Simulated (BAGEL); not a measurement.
**AlHBrClO (SMILES [OH][Al]([Cl])[Br]): HF/STO-3G (density fitting with qzvpp-jkfit)**

Aim: the vertical ionisation energy of AlHBrClO at HF/STO-3G (density fitting with qzvpp-jkfit), from 2 runs. 

Program for the calculation: BAGEL 1.2.2.

33 further runs of the same task are left out: 1 for a known fault of the program, 1 that didn't finish, 31 set aside as unsound or not needed.

## (1) The molecule

The species is AlHBrClO (5 atoms), meant as a singlet with charge 0. As SMILES, `[OH][Al]([Cl])[Br]`. Geometry: relaxed at PBE0-D4/def2-TZVP. This is one conformer, not always the lowest.

Bond lengths: O1–Al2 1.678 Å, Al2–Cl3 2.071 Å, Al2–Br4 2.238 Å, O1–H5 0.956 Å. Angles: O1–Al2–Cl3 118.4°, O1–Al2–Br4 121.5°, Cl3–Al2–Br4 120.1°, Al2–O1–H5 122.9°.

## (2) A single-point energy at HF/STO-3G (density fitting with qzvpp-jkfit)

The input, hf.json:

```json
{ "bagel" : [

{
  "title" : "molecule",
  "basis" : "sto-3g",
  "df_basis" : "qzvpp-jkfit",
  "angstrom" : true,
  "geometry" : [
    { "atom" : "O", "xyz" : [    0.394000,    1.232900,    0.316200 ] },
    { "atom" : "Al", "xyz" : [    0.041000,   -0.390400,    0.081600 ] },
    { "atom" : "Cl", "xyz" : [    0.895100,   -1.778400,    1.359800 ] },
    { "atom" : "Br", "xyz" : [   -1.316100,   -1.065600,   -1.564400 ] },
    { "atom" : "H", "xyz" : [    0.036000,    1.927800,   -0.234700 ] }
  ]
},
{ "title" : "hf", "charge" : 0 },
{ "title" : "print", "file" : "orbitals.molden", "orbitals" : true }

]}
```

Started as:

```sh
$ BAGEL_NUM_THREADS=1 BAGEL hf.json > hf.out
```

Output:

```text
* using 1 threads per process

  ===============================================================
  ===============================================================

  *** Geometry ***

  { "atom" : "O", "xyz" : [      0.744552,      2.329843,      0.597531 ] },
  { "atom" : "Al", "xyz" : [      0.077479,     -0.737749,      0.154202 ] },
  { "atom" : "Cl", "xyz" : [      1.691494,     -3.360689,      2.569650 ] },
  { "atom" : "Br", "xyz" : [     -2.487069,     -2.013692,     -2.956288 ] },
  { "atom" : "H", "xyz" : [      0.068030,      3.643014,     -0.443519 ] },

  Number of auxiliary basis functions:      617

  Since a DF basis is specified, we compute 2- and 3-index integrals:
    o Being stored without compression. Storage requirement is 0.009 GB

  Number of basis functions:       42
  Number of electrons      :       74

    * METHOD: MOLECULE                             0.46

  *** RHF ***

  === Nuclear Repulsion ===
   361.4947462264

      * DIIS with orbital gradients will be used.

  === RHF iteration (sto-3g) ===
      0      -3312.78717437          0.01226843           0.07
      1      -3312.88473708          0.00351196           0.07
      2      -3312.89146701          0.00055836           0.08
      3      -3312.89170648          0.00009525           0.08
      4      -3312.89171598          0.00001813           0.07
      5      -3312.89171641          0.00000509           0.06
      6      -3312.89171646          0.00000123           0.07
      7      -3312.89171646          0.00000025           0.07
      8      -3312.89171646          0.00000006           0.07
      9      -3312.89171646          0.00000001           0.06
     10      -3312.89171646          0.00000000           0.06
    * SCF iteration converged.

    * Permanent dipole moment:
           (    0.180553,    -1.022733,     0.367612) a.u.

    * METHOD: HF                                   1.02

    * METHOD: PRINT                                0.00

  ===============================================================
```

Run time: 1.8 s. Hardware: 1 thread of Intel Xeon Platinum 8488C (Sapphire Rapids), shared host; peak memory 0.098 GiB.

## (3) The doublet cation at the same level

The input, input.json:

```json
{ "bagel" : [

{
  "title" : "molecule",
  "basis" : "sto-3g",
  "df_basis" : "qzvpp-jkfit",
  "angstrom" : true,
  "geometry" : [
    { "atom" : "O", "xyz" : [    0.394000,    1.232900,    0.316200 ] },
    { "atom" : "Al", "xyz" : [    0.041000,   -0.390400,    0.081600 ] },
    { "atom" : "Cl", "xyz" : [    0.895100,   -1.778400,    1.359800 ] },
    { "atom" : "Br", "xyz" : [   -1.316100,   -1.065600,   -1.564400 ] },
    { "atom" : "H", "xyz" : [    0.036000,    1.927800,   -0.234700 ] }
  ]
},
{ "title" : "uhf", "charge" : 1, "nopen" : 1 },
{ "title" : "print", "file" : "orbitals.molden", "orbitals" : true }

]}
```

Started as:

```sh
$ BAGEL_NUM_THREADS=1 BAGEL input.json > input.out
```

Output:

```text
* using 1 threads per process

  ===============================================================
  ===============================================================

  *** Geometry ***

  { "atom" : "O", "xyz" : [      0.744552,      2.329843,      0.597531 ] },
  { "atom" : "Al", "xyz" : [      0.077479,     -0.737749,      0.154202 ] },
  { "atom" : "Cl", "xyz" : [      1.691494,     -3.360689,      2.569650 ] },
  { "atom" : "Br", "xyz" : [     -2.487069,     -2.013692,     -2.956288 ] },
  { "atom" : "H", "xyz" : [      0.068030,      3.643014,     -0.443519 ] },

  Number of auxiliary basis functions:      617

  Since a DF basis is specified, we compute 2- and 3-index integrals:
    o Being stored without compression. Storage requirement is 0.009 GB

  Number of basis functions:       42
  Number of electrons      :       74

    * METHOD: MOLECULE                             0.29

  *** Open-shell HF ***

  === Nuclear Repulsion ===
   361.4947462264

      * DIIS with orbital gradients will be used.

  === UHF iteration (sto-3g) ===
      0      -3312.48385256          0.02210836           0.14
      1      -3312.59607795          0.00625301           0.13
      2      -3312.60958640          0.00332455           0.12
      3      -3312.61305265          0.00162340           0.13
      4      -3312.61596076          0.00048853           0.13
      5      -3312.61618797          0.00029396           0.13
      6      -3312.61626128          0.00003641           0.12
      7      -3312.61626606          0.00001382           0.12
      8      -3312.61626694          0.00000275           0.12
      9      -3312.61626712          0.00000053           0.12
     10      -3312.61626721          0.00000034           0.12
     11      -3312.61626726          0.00000019           0.12
     12      -3312.61626727          0.00000004           0.12
     13      -3312.61626727          0.00000001           0.12
     14      -3312.61626727          0.00000000           0.12
    * SCF iteration converged.

    * S^2 (UHF) is 0.7547

    * Permanent dipole moment:
           (   -0.702131,    -3.765361,    -0.395051) a.u.

    * METHOD: UHF                                  2.06

    * METHOD: PRINT                                0.00

  ===============================================================
```

Run time: 2.6 s. Hardware: 1 thread of Intel Xeon Platinum 8488C (Sapphire Rapids), shared host; peak memory 0.099 GiB.

## (4) Results

At HF/STO-3G (density fitting with qzvpp-jkfit):

```
                                          quantity           value
                    singlet AlHBrClO: total energy  -3312.89172 Eh
                   singlet AlHBrClO: dipole moment          2.80 D
                     singlet AlHBrClO: HOMO energy        -8.73 eV
                     singlet AlHBrClO: LUMO energy         7.43 eV
                   singlet AlHBrClO: HOMO–LUMO gap        16.17 eV
                      doublet cation: total energy  -3312.61627 Eh
                              doublet cation: ⟨S²⟩           0.755
vertical ionisation energy (to the doublet cation)        7.495 eV
```

What this shows: Removing an electron at fixed nuclei costs 7.50 eV (173 kcal/mol). −ε(HOMO) before ionisation, 8.73 eV, is 1.23 eV above this ionisation energy. In a minimal basis such a difference can be off by several eV, whatever the method.
